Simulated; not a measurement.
# BAs3: candidate structures

Which of 2 starting structures gives the lowest energy for BAs3? Each is relaxed alike.

Method: DFT PBE, scalar-relativistic, plane waves, PAW.

## Step 1: Starting point

The structure is tetragonal, space group I4/mmm (No. 139). Conventional cell: a = 3.956 Å, b = 3.956 Å, c = 8.838 Å, α = 90.00°, β = 90.00°, γ = 90.00°. Around B (site symmetry 4/mmm) lie 12 As at 2.80 to 2.97 Å. As (site symmetry 4/mmm) has 4 B at 2.80 Å and 8 As at 2.97 Å as nearest neighbours. As (site symmetry -4m2) is surrounded by 8 As at 2.80 to 2.97 Å and 4 B at 2.97 Å.

Coordinates:

```cif
data_structure
_symmetry_space_group_name_H-M 'P 1'
_symmetry_Int_Tables_number 1
_cell_length_a 5.2299
_cell_length_b 5.2299
_cell_length_c 5.2299
_cell_angle_alpha 135.550
_cell_angle_beta 135.550
_cell_angle_gamma 64.676
_cell_volume 69.17
loop_
_atom_site_label
_atom_site_type_symbol
_atom_site_fract_x
_atom_site_fract_y
_atom_site_fract_z
_atom_site_occupancy
B1 B 0.00000 0.00000 0.00000 1
As1 As 0.50000 0.50000 0.00000 1
As2 As 0.25000 0.75000 0.50000 1
As3 As 0.75000 0.25000 0.50000 1
```

This is candidate A: TiAl3 (D0_22) type (I4/mmm, No. 139).

## Step 2: A first look at the start (candidate A)

The input, input.yaml:

```yaml
crystal:
  lattice:
    - [-1.9781713356, 1.9781713356, 4.418772334]
    - [1.9781713356, -1.9781713356, 4.418772334]
    - [1.9781713356, 1.9781713356, -4.418772334]
  atoms:
    - { symbol: B, position: [0.0, 0.0, 0.0] }
    - { symbol: As, position: [0.5, 0.5, 0.0] }
    - { symbol: As, position: [0.25, 0.75, 0.5] }
    - { symbol: As, position: [0.75, 0.25, 0.5] }
basis:
  ecutwfc: 420
kpoints:
  mp_grid: { grid: [6, 6, 6] }
hamiltonian:
  xc: pbe
scf:
  occupations: { method: gaussian, width: 0.1 }
  lower_state_search: "off"
output:
  forces: true
  stress: true
  eigenvalues: true
```

Run with:

```sh
$ dft run input.yaml --threads 1 --pin off --max-ram 2560MiB --backend cpu --events-out ev --progress --plain --runs-dir out
```

The program printed, cut to the lines that bear on the results:

```text
Warning: RAYON_NUM_THREADS=1 ignored (pool sized by the plan → 1); use --threads N
[...]
Pseudopotentials: kind: paw
Pseudopotential: B, paw, valence charge 3, recommended cutoff 420 eV (normal), B.paw
Pseudopotential: As, paw, valence charge 15, recommended cutoff 420 eV (normal), As.paw
Functional definition: PBE
[...]
Crystal: 4 atoms, lattice volume = 69.165 Å³
Basis set: ecut = 420 eV, 1371 PW (Γ), exchange–correlation on 72×72×72 points (8 copies of the dense FFT grid, shifted against one another)
Bands: 29, of which v1, the nominal top of the filled ones, is band 24 counted from 1 (23 counted from 0)
Symmetry: 16 space group operations
Space group: I4/mmm (ITA 139), of the structure as read, at distance tolerance 4.1e-5 Å
[...]
SCF converged after 6 iterations
Free energy (F): -14719.643255 eV
[...]
E sigma→0 (E₀):  -14719.639046 eV
Entropy (-TS):   -0.008419 eV (-2.105 meV/atom)
Fermi energy:    11.302560 eV
[...]
--- Forces (eV/Å), atoms counted from 1 ---
  atom   1  B     -0.00000000     0.00000000     0.00000000
  atom   2  As     0.00000000     0.00000000     0.00000000
  atom   3  As     0.00000000    -0.00000000     0.00000000
  atom   4  As    -0.00000000     0.00000000     0.00000000
[...]
--- Stress (GPa, compression-positive) ---
       -1.007373      -0.000000       0.000000
       -0.000000      -1.007373       0.000000
        0.000000       0.000000      -5.029555
  P = ⅓ Tr σ = -2.3481 GPa (-23.481 kbar)
--- Band table (eV; the first three rows and the last of 30) ---
[...]
```

Wall time 3.2 s (1 thread of Arm Neoverse V2, shared host); peak memory 0.35 GiB.

The probe gives pressure -2.3 GPa, largest force 0.00 eV/Å, gap on this mesh none (metal). The gap decides the next run's mesh: 16×16×16 points.

## Step 3: Full relaxation (candidate A)

Changes to input.yaml since step 2:

```diff
@@ -13,3 +13,3 @@
 kpoints:
-  mp_grid: { grid: [6, 6, 6] }
+  mp_grid: { grid: [16, 16, 16] }
 hamiltonian:
@@ -18,3 +18,2 @@
   occupations: { method: gaussian, width: 0.1 }
-  lower_state_search: "off"
 output:
@@ -23 +22,6 @@
   eigenvalues: true
+relax:
+  adjacent_minimum: "off"
+  f_tol: 0.01
+  max_steps: 80
+  cell: { stress_tol: 0.05 }
```

Run with:

```sh
$ dft run input.yaml --threads 1 --pin off --max-ram 2560MiB --backend cpu --events-out ev --progress --plain --runs-dir out
```

The program printed:

```text
Warning: RAYON_NUM_THREADS=1 ignored (pool sized by the plan → 1); use --threads N
Engine: dft, aarch64-unknown-linux-gnu
[... 4 set-up lines as earlier in the session ...]
  parameter kappa = 0.804
  parameter beta = 0.06672455060314922
  exchange = pbe_x(kappa = kappa, mu = beta*pi^2/3)
  correlation = pbe_c(beta = beta)
Crystal: 4 atoms, lattice volume = 69.165 Å³
Basis set: ecut = 420 eV, 1371 PW (Γ), exchange–correlation on 72×72×72 points (8 copies of the dense FFT grid, shifted against one another)
Bands: 29, of which v1, the nominal top of the filled ones, is band 24 counted from 1 (23 counted from 0)
[... 2 set-up lines as earlier in the session ...]
k-points: 349 of 4096
Non-local potential: B, projectors of the file, l = 0: 2, l = 1: 2, l = 2: 1
Non-local potential: As, projectors of the file, l = 0: 2, l = 1: 2, l = 2: 3, l = 3: 1
PAW form: soft (Blöchl's): semilocal exchange-correlation on the pseudo side does not see the compensation charge
PAW one-centre angular grid: B, 110 points (default); XC on 64 Gauss nodes
PAW one-centre angular grid: As, 590 points (default); XC on 64 Gauss nodes
Initial density: superposition of atomic densities (neutral atoms: chi_scale 0, normalization atom), corrected by the library's trained network
Initial wavefunctions: pseudopotential atomic-orbital guess
Functional: x = pbe(κ = 0.804, μ = 0.2195149727645171), c = pbe(β = 0.06672455060314922)
SCF iter   1: F=—  HF=-14719.654440 eV  |F-HF|=—  |Δ(HF+E_count)|=         —  Δρ=1.82e-3  dr2=4.08e-3  ethr=1.77e-3  ⟨swp⟩=5.3  Hψ=37920  notcnv=0
preconditioner: auto → Kerker (q_TF=auto, 2.567 Å⁻¹)  [metal: Δε(μ)=0.004 eV  Ē_g=8.073 eV  σ=0.100 eV  W_gap=0.02  n_scr=14 (ndim 8)  ℏωp=18.9 eV  f_vac=0.000  D(μ)=2.01/eV (n_scr^D=14)]
SCF iter   2: F=—  HF=-14719.653760 eV  |F-HF|=—  |Δ(HF+E_count)|=   6.80e-4  Δρ=1.09e-3  dr2=1.49e-3  ethr=8.51e-6  ⟨swp⟩=1.4  Hψ=13460  notcnv=0
SCF iter   3: F=—  HF=-14719.653597 eV  |F-HF|=—  |Δ(HF+E_count)|=   1.63e-4  Δρ=2.25e-4  dr2=7.20e-5  ethr=3.11e-6  ⟨swp⟩=2.0  Hψ=12730  notcnv=0
SCF iter   4: F=—  HF=-14719.653564 eV  |F-HF|=—  |Δ(HF+E_count)|=   3.25e-5  Δρ=1.27e-4  dr2=1.41e-5  ethr=1.50e-7  ⟨swp⟩=2.0  Hψ=18329  notcnv=0
SCF iter   5: F=—  HF=-14719.653564 eV  |F-HF|=—  |Δ(HF+E_count)|=   9.31e-7  Δρ=4.04e-5  dr2=9.41e-7  ethr=2.94e-8  ⟨swp⟩=2.1  Hψ=13329  notcnv=0
SCF iter   6: F=-14719.653564 eV  HF=-14719.653564 eV  |F-HF|=4.62e-8  |Δ(HF+E_count)|=   2.80e-7  Δρ=8.75e-6  dr2=4.59e-8  ethr=2.08e-10  ⟨swp⟩=4.1  Hψ=42587  notcnv=0
SCF 1 converged in 6 iterations: F = -14719.653564 eV  dr2 = 4.59e-8
relax step   1: F+E_penalty+E_count = -14719.65356374 eV  Δ(F+E_penalty+E_count) = +0.000e0 eV  max|allowed force component| = 3.253e-19 eV/Å  Δτ_max = 0.0000 Å  P = -2.424 GPa  Ω = 69.165 Å³  (6 SCF iters, dr2 threshold 1.00e-7 eV, accepted)
Crystal: 4 atoms, lattice volume = 65.347 Å³
Basis set: ecut = 420 eV, 1299 PW (Γ), exchange–correlation on 72×72×72 points (8 copies of the dense FFT grid, shifted against one another)
Initial density: handed on by an earlier stage of this run
Initial wavefunctions: those handed on with the density
iter 1 solved again at ethr=2.69e-5 eV; its pass at ethr=3.10e-3 eV (dr2=1.29e-2 eV) is discarded
SCF iter   1: F=—  HF=-14719.723034 eV  |F-HF|=—  |Δ(HF+E_count)|=         —  Δρ=3.72e-3  dr2=1.33e-2  ethr=2.69e-5  ⟨swp⟩=2.0  Hψ=56805  notcnv=0
preconditioner: auto → Kerker (q_TF=auto, 2.592 Å⁻¹)  [metal: Δε(μ)=0.003 eV  Ē_g=8.396 eV  σ=0.100 eV  W_gap=0.02  n_scr=14 (ndim 8)  ℏωp=19.5 eV  f_vac=0.000  D(μ)=1.98/eV (n_scr^D=14)]
SCF iter   2: F=—  HF=-14719.720959 eV  |F-HF|=—  |Δ(HF+E_count)|=   2.07e-3  Δρ=2.10e-3  dr2=3.39e-3  ethr=2.69e-5  ⟨swp⟩=1.6  Hψ=10465  notcnv=0
SCF iter   3: F=—  HF=-14719.720438 eV  |F-HF|=—  |Δ(HF+E_count)|=   5.21e-4  Δρ=5.05e-4  dr2=1.56e-4  ethr=7.06e-6  ⟨swp⟩=2.0  Hψ=11380  notcnv=0
SCF iter   4: F=—  HF=-14719.720434 eV  |F-HF|=—  |Δ(HF+E_count)|=   4.18e-6  Δρ=8.66e-5  dr2=6.50e-6  ethr=3.25e-7  ⟨swp⟩=2.0  Hψ=17665  notcnv=0
SCF iter   5: F=—  HF=-14719.720425 eV  |F-HF|=—  |Δ(HF+E_count)|=   8.72e-6  Δρ=5.25e-5  dr2=1.90e-6  ethr=1.36e-8  ⟨swp⟩=2.0  Hψ=18523  notcnv=0
SCF iter   6: F=-14719.720425 eV  HF=-14719.720425 eV  |F-HF|=7.51e-8  |Δ(HF+E_count)|=   1.46e-7  Δρ=9.60e-6  dr2=9.50e-8  ethr=8.33e-10  ⟨swp⟩=3.2  Hψ=39130  notcnv=0
the search or the solves at the SCF's close seem to have found levels that the self-consistency loop had missed (the run counts 1). By its estimate they hold under 1e-12 electrons; where the run keeps them, the occupations were computed again with them
SCF 2 converged in 6 iterations: F = -14719.720425 eV  dr2 = 9.50e-8
relax step   2: F+E_penalty+E_count = -14719.72042519 eV  Δ(F+E_penalty+E_count) = -6.686e-2 eV  max|allowed force component| = 7.589e-19 eV/Å  Δτ_max = 0.0000 Å  P = +2.108 GPa  Ω = 65.347 Å³  energy of the carried Pulay correction = +9.629e-4 eV  (6 SCF iters, dr2 threshold 4.00e-7 eV, accepted)
Crystal: 4 atoms, lattice volume = 64.214 Å³
Basis set: ecut = 420 eV, 1243 PW (Γ), exchange–correlation on 72×72×72 points (8 copies of the dense FFT grid, shifted against one another)
iter 1 solved again at ethr=1.79e-5 eV; its pass at ethr=3.10e-3 eV (dr2=8.60e-3 eV) is discarded
SCF iter   1: F=—  HF=-14719.803378 eV  |F-HF|=—  |Δ(HF+E_count)|=         —  Δρ=3.96e-3  dr2=9.35e-3  ethr=1.79e-5  ⟨swp⟩=2.0  Hψ=62592  notcnv=0
preconditioner: auto → Kerker (q_TF=auto, 2.599 Å⁻¹)  [metal: Δε(μ)=0.001 eV  Ē_g=8.583 eV  σ=0.100 eV  W_gap=0.01  n_scr=14 (ndim 8)  ℏωp=19.7 eV  f_vac=0.000  D(μ)=1.82/eV (n_scr^D=10)]
SCF iter   2: F=—  HF=-14719.802344 eV  |F-HF|=—  |Δ(HF+E_count)|=   1.03e-3  Δρ=2.53e-3  dr2=3.79e-3  ethr=1.79e-5  ⟨swp⟩=1.0  Hψ=10134  notcnv=0
SCF iter   3: F=—  HF=-14719.801758 eV  |F-HF|=—  |Δ(HF+E_count)|=   5.86e-4  Δρ=3.47e-4  dr2=8.44e-5  ethr=7.90e-6  ⟨swp⟩=2.0  Hψ=12573  notcnv=0
SCF iter   4: F=—  HF=-14719.801737 eV  |F-HF|=—  |Δ(HF+E_count)|=   2.06e-5  Δρ=1.44e-4  dr2=2.10e-5  ethr=1.76e-7  ⟨swp⟩=2.0  Hψ=18550  notcnv=0
SCF iter   5: F=—  HF=-14719.801734 eV  |F-HF|=—  |Δ(HF+E_count)|=   3.67e-6  Δρ=5.93e-5  dr2=3.28e-6  ethr=4.38e-8  ⟨swp⟩=2.0  Hψ=18383  notcnv=0
SCF iter   6: F=-14719.801733 eV  HF=-14719.801734 eV  |F-HF|=1.54e-7  |Δ(HF+E_count)|=   4.26e-8  Δρ=1.55e-5  dr2=2.65e-7  ethr=8.33e-10  ⟨swp⟩=4.8  Hψ=46704  notcnv=0
SCF 3 converged in 6 iterations: F = -14719.801733 eV  dr2 = 2.65e-7
relax step   3: F+E_penalty+E_count = -14719.80173348 eV  Δ(F+E_penalty+E_count) = -8.131e-2 eV  max|allowed force component| = 1.084e-18 eV/Å  Δτ_max = 0.0000 Å  P = +3.918 GPa  Ω = 64.214 Å³  energy of the carried Pulay correction = +1.241e-3 eV  (6 SCF iters, dr2 threshold 4.00e-7 eV, accepted)
[... from here on, the SCF cycles and remarks between the steps are left out ...]
relax step   4: F+E_penalty+E_count = -14719.89531965 eV  Δ(F+E_penalty+E_count) = -9.359e-2 eV  max|allowed force component| = 9.758e-19 eV/Å  Δτ_max = 0.0000 Å  P = +1.582 GPa  Ω = 66.183 Å³  energy of the carried Pulay correction = +7.032e-4 eV  (6 SCF iters, dr2 threshold 4.00e-7 eV, accepted)
relax step   5: F+E_penalty+E_count = -14719.93065131 eV  Δ(F+E_penalty+E_count) = -3.533e-2 eV  max|allowed force component| = 3.795e-19 eV/Å  Δτ_max = 0.0000 Å  P = +2.303 GPa  Ω = 66.239 Å³  energy of the carried Pulay correction = +6.664e-4 eV  (6 SCF iters, dr2 threshold 4.00e-7 eV, accepted)
relax step   6: F+E_penalty+E_count = -14719.91076662 eV  Δ(F+E_penalty+E_count) = +1.988e-2 eV  max|allowed force component| = 3.795e-19 eV/Å  Δτ_max = 0.0000 Å  P = -3.288 GPa  Ω = 71.312 Å³  energy of the carried Pulay correction = -6.174e-4 eV  (7 SCF iters, dr2 threshold 4.00e-7 eV, rejected (line search))
relax step   7: F+E_penalty+E_count = -14719.94493026 eV  Δ(F+E_penalty+E_count) = -1.428e-2 eV  max|allowed force component| = 3.795e-19 eV/Å  Δτ_max = 0.0000 Å  P = -0.041 GPa  Ω = 68.228 Å³  energy of the carried Pulay correction = +1.497e-4 eV  (10 SCF iters, accepted)
relax step   8: F+E_penalty+E_count = -14719.94495265 eV  Δ(F+E_penalty+E_count) = -2.240e-5 eV  max|allowed force component| = 1.193e-18 eV/Å  Δτ_max = 0.0000 Å  P = -0.033 GPa  Ω = 68.191 Å³  energy of the carried Pulay correction = +1.600e-4 eV  (5 SCF iters, dr2 threshold 3.41e-8 eV, accepted)
relax step   9: F+E_penalty+E_count = -14719.94497498 eV  Δ(F+E_penalty+E_count) = -2.233e-5 eV  max|allowed force component| = 4.337e-19 eV/Å  Δτ_max = 0.0000 Å  P = +0.006 GPa  Ω = 68.173 Å³  energy of the carried Pulay correction = +1.643e-4 eV  (4 SCF iters, dr2 threshold 1.12e-8 eV, accepted)
relax step  10: F+E_penalty+E_count = -14719.95778079 eV  Δ(F+E_penalty+E_count) = -1.281e-2 eV  max|allowed force component| = 6.505e-19 eV/Å  Δτ_max = 0.0000 Å  P = +0.292 GPa  Ω = 68.173 Å³  stress off target by 8.19e-1 GPa  SCF on the basis re-selected at this cell (its energy is not comparable with the rows above)  (7 SCF iters)
relax step  11: F+E_penalty+E_count = -14719.95946304 eV  Δ(F+E_penalty+E_count) = -1.682e-3 eV  max|allowed force component| = 1.084e-18 eV/Å  Δτ_max = 0.0000 Å  P = +0.063 GPa  Ω = 68.517 Å³  energy of the carried Pulay correction = -1.026e-4 eV  (5 SCF iters, dr2 threshold 4.00e-7 eV, accepted)
relax step  12: F+E_penalty+E_count = -14719.95965656 eV  Δ(F+E_penalty+E_count) = -1.935e-4 eV  max|allowed force component| = 5.963e-19 eV/Å  Δτ_max = 0.0000 Å  P = +0.000 GPa  Ω = 68.638 Å³  energy of the carried Pulay correction = -1.389e-4 eV  (4 SCF iters, dr2 threshold 1.38e-7 eV, accepted)
relax step  13: F+E_penalty+E_count = -14719.95967403 eV  Δ(F+E_penalty+E_count) = -1.746e-5 eV  max|allowed force component| = 1.084e-18 eV/Å  Δτ_max = 0.0000 Å  P = -0.000 GPa  Ω = 68.670 Å³  energy of the carried Pulay correction = -1.488e-4 eV  (5 SCF iters, dr2 threshold 7.84e-9 eV, accepted)
iter 1 solved again at ethr=2.28e-8 eV; its pass at ethr=3.10e-3 eV (dr2=1.10e-5 eV) is discarded
SCF iter   1: F=—  HF=-14719.959850 eV  |F-HF|=—  |Δ(HF+E_count)|=         —  Δρ=1.58e-5  dr2=1.66e-8  ethr=2.28e-8  ⟨swp⟩=2.8  Hψ=61513  notcnv=0
preconditioner: auto → Kerker (q_TF=auto, 2.570 Å⁻¹)  [metal: Δε(μ)=0.002 eV  Ē_g=8.456 eV  σ=0.100 eV  W_gap=0.01  n_scr=24 (ndim 8)  ℏωp=19.0 eV  f_vac=0.000  D(μ)=2.07/eV (n_scr^D=10)]
SCF iter   2: F=—  HF=-14719.959844 eV  |F-HF|=—  |Δ(HF+E_count)|=   6.20e-6  Δρ=8.64e-6  dr2=6.89e-9  ethr=3.46e-11  ⟨swp⟩=2.0  Hψ=18546  notcnv=0
SCF iter   3: F=—  HF=-14719.959844 eV  |F-HF|=—  |Δ(HF+E_count)|=   1.40e-7  Δρ=3.03e-6  dr2=1.31e-9  ethr=1.43e-11  ⟨swp⟩=2.0  Hψ=13293  notcnv=0
SCF iter   4: F=—  HF=-14719.959844 eV  |F-HF|=—  |Δ(HF+E_count)|=   1.52e-8  Δρ=4.00e-7  dr2=7.30e-11  ethr=2.73e-12  ⟨swp⟩=2.6  Hψ=18296  notcnv=0
SCF iter   5: F=-14719.959844 eV  HF=-14719.959844 eV  |F-HF|=1.82e-12  |Δ(HF+E_count)|=  1.80e-10  Δρ=6.72e-8  dr2=4.44e-12  ethr=1.00e-12  ⟨swp⟩=4.0  Hψ=35527  notcnv=0
SCF 14 converged in 5 iterations: F = -14719.959844 eV  dr2 = 4.44e-12
relax step  14: F+E_penalty+E_count = -14719.95984390 eV  Δ(F+E_penalty+E_count) = -1.699e-4 eV  max|allowed force component| = 8.674e-19 eV/Å  Δτ_max = 0.0000 Å  P = +0.002 GPa  Ω = 68.670 Å³  stress off target by 1.32e-2 GPa  SCF on the basis re-selected at this cell (its energy is not comparable with the rows above)  (5 SCF iters)
basis re-selected at this cell: Δ(F+E_penalty+E_count) = -1.699e-4 eV, ΔP = +0.002 GPa vs the last step (what re-selecting the basis moved, of the pressure what is left beyond the Pulay correction that the steps carried, after the strain that the cell walked since its last selection, with what the two solves' SCF thresholds leave and, on support functions, any second-order correction that the steps lacked; it is no measure of the basis error at this ecutwfc). This SCF's stress stands 1.32e-2 GPa from its target on what of the cell is left free (relax.cell.stress_tol is 5.00e-2 GPa) and its largest allowed force component is 8.67e-19 eV/Å (relax.f_tol is 1.00e-2 eV/Å): within both
SCF converged after 5 iterations
Free energy (F): -14719.959844 eV
Harris-Foulkes:  -14719.959844 eV  (|F-HF|=1.82e-12)
Internal energy: -14719.949518 eV  (E = F + TS)
E sigma→0 (E₀):  -14719.954681 eV
Entropy (-TS):   -0.010326 eV (-2.581 meV/atom)
Fermi energy:    11.240048 eV
--- Per-component energies (eV) ---
  E_band       = -655.321288
  E_kinetic    = 343.965153
  E_local      = -5022.690452  (includes V_loc(G=0)·N_el)
  E_nonlocal   = -1997.700492
  E_hartree    = 2797.928255
  E_xc         = -266.776558
  E_vxc        = -271.877341  (∫ρ·V_xc dr)
  E_paw        = -5581.659682  (= ΣΔE_a)
  E_vpaw       = 697.125362  (= ΣTr[D̂ρ^β])
  E_aug_tail   = 0.000022  (compensation charges beyond the density's cutoff)
  E_ewald      = -4993.015764
  E_smearing   = -0.010326  (= −TS)
  E_closure    = -0.000000  (closes the sum)
  Σ components = -14719.959844   (vs F -14719.959844, Δ=0.00e0)
--- Forces (eV/Å), atoms counted from 1 ---
  atom   1  B      0.00000000     0.00000000     0.00000000
  atom   2  As     0.00000000     0.00000000     0.00000000
  atom   3  As     0.00000000    -0.00000000     0.00000000
  atom   4  As     0.00000000    -0.00000000     0.00000000
  max |Σ_I F_I| component: 3.47e-18 eV/Å
--- Stress (GPa, compression-positive) ---
       -0.003632       0.000000       0.000000
        0.000000      -0.003632       0.000000
        0.000000       0.000000       0.013191
  P = ⅓ Tr σ = 0.0020 GPa (0.020 kbar)
--- Band table (eV; the first three rows and the last of 349) ---
  k-point 0: bands = ["-25.1164", "-25.0464", "-25.0420", "-25.0134", "-25.0134", "-24.9663", "-24.9663", "-24.9551", "-24.9341", "-24.9264", "-24.9110", "-24.9110", "-24.8797", "-24.8742", "-24.8703", "-4.0414", "-0.0457", "4.5652", "5.2811", "7.4950", "7.4950", "8.6354", "9.2620", "9.2620", "12.3490", "12.6063", "14.6832", "16.6976", "16.6976"]
  k-point 1: bands = ["-25.1120", "-25.0444", "-25.0397", "-25.0137", "-25.0114", "-24.9683", "-24.9661", "-24.9568", "-24.9359", "-24.9262", "-24.9111", "-24.9110", "-24.8795", "-24.8752", "-24.8743", "-3.9565", "0.0163", "4.6509", "4.6683", "7.2397", "7.8118", "8.2857", "8.9629", "10.2373", "12.6224", "12.8426", "14.7046", "15.6602", "16.7721"]
  k-point 2: bands = ["-25.1008", "-25.0376", "-25.0331", "-25.0145", "-25.0058", "-24.9742", "-24.9656", "-24.9628", "-24.9410", "-24.9259", "-24.9113", "-24.9112", "-24.8877", "-24.8788", "-24.8746", "-3.7020", "0.1977", "3.6790", "4.9042", "6.6491", "6.9024", "8.3067", "9.8059", "11.5994", "13.1659", "13.2281", "13.6492", "14.7426", "16.2862"]
  k-point 348: bands = ["-25.1164", "-25.0463", "-25.0423", "-25.0143", "-25.0143", "-24.9658", "-24.9658", "-24.9556", "-24.9341", "-24.9260", "-24.9106", "-24.9106", "-24.8792", "-24.8742", "-24.8703", "-3.6476", "-1.3292", "5.2281", "7.0830", "7.0830", "7.8778", "9.2096", "9.3143", "10.1405", "10.1405", "13.4796", "13.8771", "15.3137", "17.1920"]
--- Relaxed structure (12 steps of the walk, 11 accepted, 2 SCFs on fresh bases) ---
  F+E_penalty+E_count = -14719.95984390 eV   max|allowed force component| = 8.674e-19 eV/Å   (the final SCF, on the basis selected at the relaxed cell)
  cell:  # Å, volume = 68.6702 Å³
    - [-1.8047192241400078, 1.8047192241400078, 5.270954560125985]
    - [1.8047192241400078, -1.8047192241400078, 5.270954560125985]
    - [1.8047192241400078, 1.8047192241400078, -5.270954560125985]
  atoms:
    - { symbol: B, position: [7.208131299875899e-35, -8.461985637348353e-34, -9.284531427818427e-34] }
    - { symbol: As, position: [0.5, 0.5, -4.755364597485137e-34] }
    - { symbol: As, position: [0.25, 0.7500000000000001, 0.5000000000000001] }
    - { symbol: As, position: [0.7500000000000001, 0.25, 0.5000000000000001] }
```

Wall time 9.3 min (1 thread of Arm Neoverse V2, shared host); peak memory 0.79 GiB.

The steps of the relaxation:

```
step  E - E(step 1) (eV/cell)  largest force component (eV/Å)  pressure (GPa)  volume (Å³)
   1                   0.0000                          0.0000           -2.42        69.17
   2                  -0.0669                          0.0000            2.11        65.35
   3                  -0.1482                          0.0000            3.92        64.21
   4                  -0.2418                          0.0000            1.58        66.18
   5                  -0.2771                          0.0000            2.30        66.24
   6                  -0.2572                          0.0000           -3.29        71.31
   7                  -0.2914                          0.0000           -0.04        68.23
   8                  -0.2914                          0.0000           -0.03        68.19
   9                  -0.2914                          0.0000            0.01        68.17
  10                  -0.3042                          0.0000            0.29        68.17
  11                  -0.3059                          0.0000            0.06        68.52
  12                  -0.3061                          0.0000            0.00        68.64
  13                  -0.3061                          0.0000            0.00        68.67
  14                  -0.3063                          0.0000            0.00        68.67
```

Step 1 is the start. Steps 10, 14 each repeat the geometry before them on a plane-wave basis chosen anew, so the energy can jump there without any move. Step 6 was tried and not accepted.

Lengths and angles in the start's conventional setting:

|  | before | after | change |
| --- | --- | --- | --- |
| a (Å) | 3.956 | 3.609 | -8.8 % |
| b (Å) | 3.956 | 3.609 | -8.8 % |
| c (Å) | 8.838 | 10.542 | +19.3 % |
| volume (Å³/atom) | 17.29 | 17.17 | -0.7 % |
| shortest distance (Å) | 2.798 | 2.552 | -8.8 % |
| space group (0.01 Å) | I4/mmm | I4/mmm | same |

Forces and stress were held to the start's 16 operations: a distortion of lower symmetry was not tested.

(Part 1 of 3 ends here.)
